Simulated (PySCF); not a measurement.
# C4H5FSi (SMILES C=C=C1[SiH2]C1F): levels of theory compared

We compute a comparison of 6 runs (HF/3-21G, B3LYP/6-31G*, BP86/pcseg-1, PBE0/def2-SVP, wB97X/6-311+G**) of C4H5FSi. The job is set up through a Python script.

The results are computed with PySCF 2.14.0.

**1. Starting point**

C4H5FSi has 11 atoms, charge 0, and is taken as a singlet. SMILES: `C=C=C1[SiH2]C1F`. The coordinates come from a PBE0-D4/def2-TZVP relaxation.

Bond lengths: C1–C2 1.301 Å, C2–C3 1.290 Å, C3–Si4 1.826 Å, C3–C5 1.503 Å, Si4–C5 1.876 Å, C5–F6 1.370 Å, C1–H7 1.085 Å, C1–H8 1.085 Å, Si4–H9 1.477 Å, Si4–H10 1.480 Å, C5–H11 1.090 Å. Some angles: C1–C2–C3 179.1°, C2–C3–Si4 151.9°, C2–C3–C5 137.0°, Si4–C3–C5 67.8°, C3–Si4–C5 47.9°, C3–C5–Si4 64.3°, C3–C5–F6 117.4°, Si4–C5–F6 123.8°, C2–C1–H7 121.0°, C2–C1–H8 121.0°.

**2. Energy and forces at HF/3-21G (run 1)**

Contents of input.py:

```python
import pyscf.grad
from pyscf import gto, scf

mol = gto.M(
    atom='''
C   -1.816600  -0.760500   1.565400
C   -0.835800  -0.466800   0.762800
C    0.123500  -0.176300  -0.049800
Si   0.792400   0.068300  -1.731400
C    1.317500   0.735900  -0.059200
F    1.123300   2.032200   0.339500
H   -1.771200  -1.634600   2.205900
H   -2.701100  -0.135100   1.619100
H    0.013600   0.929100  -2.645000
H    1.607700  -0.973400  -2.396100
H    2.211900   0.324000   0.409300
''',
    charge=0,
    basis='3-21g',
    max_memory=1860,
    verbose=3,
)

myscf = scf.RHF(mol)
myscf.conv_tol = 1e-10
myscf.kernel()
if not myscf.converged:
    myscf = myscf.newton().run(myscf.mo_coeff, myscf.mo_occ)

energy = myscf.e_tot
print('Final energy', energy)
grad = myscf.Gradients().kernel()
dip = myscf.dip_moment()
pop, q = myscf.mulliken_pop()
```

On the command line:

```sh
OMP_NUM_THREADS=1 python input.py
```

Log:

```text
converged SCF energy = -539.683229825742
Final energy -539.6832298257423
[... 8 lines left out ...]
Dipole moment(X, Y, Z, Debye): -0.10953, -1.75722, -1.03920
[... 80 lines left out ...]
charge of   10H =      0.23360
```

It took 5.7 s on 1 thread of Intel Xeon at 2.70GHz, shared host; peak memory 0.14 GiB.

**3. Energy and forces at B3LYP/6-31G(d) (spherical functions) (run 2)**

Contents of job.py:

```python
# C=C=C1[SiH2]C1F
import pyscf.grad
from pyscf import gto, dft

mol = gto.M(
    atom='''
C   -1.816600  -0.760500   1.565400
C   -0.835800  -0.466800   0.762800
C    0.123500  -0.176300  -0.049800
Si   0.792400   0.068300  -1.731400
C    1.317500   0.735900  -0.059200
F    1.123300   2.032200   0.339500
H   -1.771200  -1.634600   2.205900
H   -2.701100  -0.135100   1.619100
H    0.013600   0.929100  -2.645000
H    1.607700  -0.973400  -2.396100
H    2.211900   0.324000   0.409300
''',
    basis='6-31g*',
    max_memory=1860,
    verbose=4,
)

mf = dft.RKS(mol, xc='b3lyp')
mf.grids.level = 5
mf.conv_tol = 1e-10
mf.kernel()
if not mf.converged:
    mf = mf.newton().run(mf.mo_coeff, mf.mo_occ)

etot = mf.e_tot
print('Final energy', etot)
grad = mf.Gradients().kernel()
mf.analyze()
```

On the command line:

```sh
OMP_NUM_THREADS=1 python job.py
```

Log:

```text
PySCF version 2.14.0

[... 82 lines left out ...]
Final energy -544.6297032429801
[... 27 lines left out ...]
MO #7   energy= -5.29329727497368  occ= 2
[... 12 lines left out ...]
MO #20  energy= -0.430468892975978 occ= 2
[... 12 lines left out ...]
MO #33  energy= 0.13165860253569   occ= 0
[... 12 lines left out ...]
MO #46  energy= 0.537372204612387  occ= 0
[... 12 lines left out ...]
MO #59  energy= 0.866661949425704  occ= 0
[... 12 lines left out ...]
MO #72  energy= 1.44732540069853   occ= 0
[... 12 lines left out ...]
MO #85  energy= 2.06834525260996   occ= 0
[... 12 lines left out ...]
MO #98  energy= 3.3689271855051    occ= 0
[... 112 lines left out ...]
Dipole moment(X, Y, Z, Debye):  0.00130, -1.26938, -0.62936
```

Run time: 68 s. Hardware: 1 thread of Intel Xeon at 2.70GHz, shared host; peak memory 0.97 GiB.

**4. Energy and forces at B3LYP/6-31G(d) (Cartesian functions) (run 3)**

Contents of input.py:

```python
from pyscf import gto, dft

system = gto.M(
    atom='''
C       -1.816600      -0.760500       1.565400
C       -0.835800      -0.466800       0.762800
C        0.123500      -0.176300      -0.049800
Si       0.792400       0.068300      -1.731400
C        1.317500       0.735900      -0.059200
F        1.123300       2.032200       0.339500
H       -1.771200      -1.634600       2.205900
H       -2.701100      -0.135100       1.619100
H        0.013600       0.929100      -2.645000
H        1.607700      -0.973400      -2.396100
H        2.211900       0.324000       0.409300
''',
    basis='6-31g*',
    verbose=4,
    cart=True,
    max_memory=1860,
)

calc0 = dft.RKS(system)
calc0.xc = 'b3lyp'
calc0.conv_tol = 1e-10
calc0.grids.level = 5
calc0.kernel()
if not calc0.converged:
    calc0 = calc0.newton().run(calc0.mo_coeff, calc0.mo_occ)

e_tot = calc0.e_tot
print(f'total energy: {e_tot:.8f} hartree')
grad = calc0.nuc_grad_method().kernel()
calc0.analyze()
```

On the command line:

```sh
OMP_NUM_THREADS=1 python input.py
```

Log:

```text
PySCF version 2.14.0

[... 110 lines left out ...]
MO #6   energy= -10.1916942103858  occ= 2
[... 13 lines left out ...]
MO #20  energy= -0.43077628345034  occ= 2
[... 13 lines left out ...]
MO #34  energy= 0.136443315219397  occ= 0
[... 13 lines left out ...]
MO #48  energy= 0.581215577052684  occ= 0
[... 13 lines left out ...]
MO #62  energy= 0.932204103916933  occ= 0
[... 13 lines left out ...]
MO #76  energy= 1.62242906474295   occ= 0
[... 13 lines left out ...]
MO #90  energy= 2.27114512246868   occ= 0
[... 13 lines left out ...]
MO #104 energy= 4.67800024764026   occ= 0
[... 118 lines left out ...]
Dipole moment(X, Y, Z, Debye):  0.00194, -1.27122, -0.62993
```

Wall time 72 s (1 thread of Intel Xeon at 2.70GHz, shared host); peak memory 1 GiB.

Runs 4 to 5 aren't shown in full; the table further down has their settings and results.

**5. Energy and forces at wB97X/6-311+G(d,p) (run 6)**

Contents of run.py:

```python
from pyscf import gto, dft

mol = gto.Mole()
mol.atom = '''
C     -3.432876    -1.437137     2.958177
C     -1.579433    -0.882124     1.441483
C      0.233381    -0.333159    -0.094108
Si     1.497419     0.129068    -3.271872
C      2.489714     1.390649    -0.111872
F      2.122729     3.840301     0.641562
H     -3.347083    -3.088946     4.168547
H     -5.104339    -0.255302     3.059656
H      0.025700     1.755745    -4.998326
H      3.038113    -1.839459    -4.527973
H      4.179885     0.612271     0.773465
'''
mol.unit = 'bohr'
mol.verbose = 3
mol.basis = '6-311+g**'
mol.max_memory = 1860
mol.build()

ks = dft.RKS(mol)
ks.xc = 'wb97x'
ks.conv_tol = 1e-10
ks.grids.level = 5
ks.kernel()
if not ks.converged:
    ks = ks.newton().run(ks.mo_coeff, ks.mo_occ)

e_final = ks.e_tot
print(f'total energy: {e_final:.8f} hartree')
grad = ks.nuc_grad_method().kernel()
ks.analyze()
```

On the command line:

```sh
OMP_NUM_THREADS=1 python run.py
```

Log:

```text
WARN: 1 small eigenvectors of overlap matrix removed because of linear dependency between AOs.

[... 19 lines left out ...]
MO #9   energy= -3.75324161864628  occ= 2
[... 19 lines left out ...]
MO #29  energy= 0.0617738496988818 occ= 0
[... 19 lines left out ...]
MO #49  energy= 0.254656018326057  occ= 0
[... 19 lines left out ...]
MO #69  energy= 0.5928678545976    occ= 0
[... 19 lines left out ...]
MO #89  energy= 1.02237847660208   occ= 0
[... 19 lines left out ...]
MO #109 energy= 1.62046748618801   occ= 0
[... 19 lines left out ...]
MO #129 energy= 2.45598721759727   occ= 0
[... 19 lines left out ...]
MO #149 energy= 3.82088729383926   occ= 0
[... 19 lines left out ...]
MO #169 energy= 141.189414665678   occ= 0
[... 12 lines left out ...]
Dipole moment(X, Y, Z, Debye): -0.03535, -1.65321, -1.03891
```

Run time: 4.6 min. Hardware: 1 thread of Intel Xeon at 2.70GHz, shared host; peak memory 2.2 GiB.

**6. All runs side by side**

| run | level | integration grid | Cartesian functions | energy (Eh) | dipole moment (D) | HOMO energy (eV) | LUMO energy (eV) | wall time |
| --- | --- | --- | --- | --- | --- | --- | --- | --- |
| 1 | HF/3-21G | – | no | -539.683230 | 2.04 | -9.46 | 3.12 | 5.7 s |
| 2 | B3LYP/6-31G* (spherical functions) | 5 | no | -544.629703 | 1.42 | -6.61 | -0.74 | 68 s |
| 3 | B3LYP/6-31G* (Cartesian functions) | 5 | yes | -544.635717 | 1.42 | -6.61 | -0.74 | 72 s |
| 4 | BP86/pcseg-1 | 5 | no | -544.610305 | 1.49 | -6.15 | -1.93 | 75 s |
| 5 | PBE0/def2-SVP | 5 | no | -543.951487 | 1.55 | -7.08 | -0.84 | 57 s |
| 6 | wB97X/6-311+G** | 5 | no | -544.643346 | 1.95 | -9.40 | 1.07 | 4.6 min |

**7. Results**

| quantity | value |
| --- | --- |
| run 6: total energy | -544.64335 Eh |
| run 6: dipole moment | 1.95 D |
| run 6: HOMO energy | -9.40 eV |
| run 6: LUMO energy | 1.07 eV |
| run 6: HOMO–LUMO gap | 10.46 eV |
| run 6: largest force on an atom | 0.464 eV/Å |

**Reading.** The dipole moment (its size) runs from 1.42 D (B3LYP/6-31G*) to 2.04 D (HF/3-21G). The two ends differ in method and basis. The HOMO–LUMO gap runs from 4.22 eV (BP86/pcseg-1) to 12.58 eV (HF/3-21G). Totals of different functionals can't be ranked against each other. All runs together took 9.2 min, the longest 4.6 min.
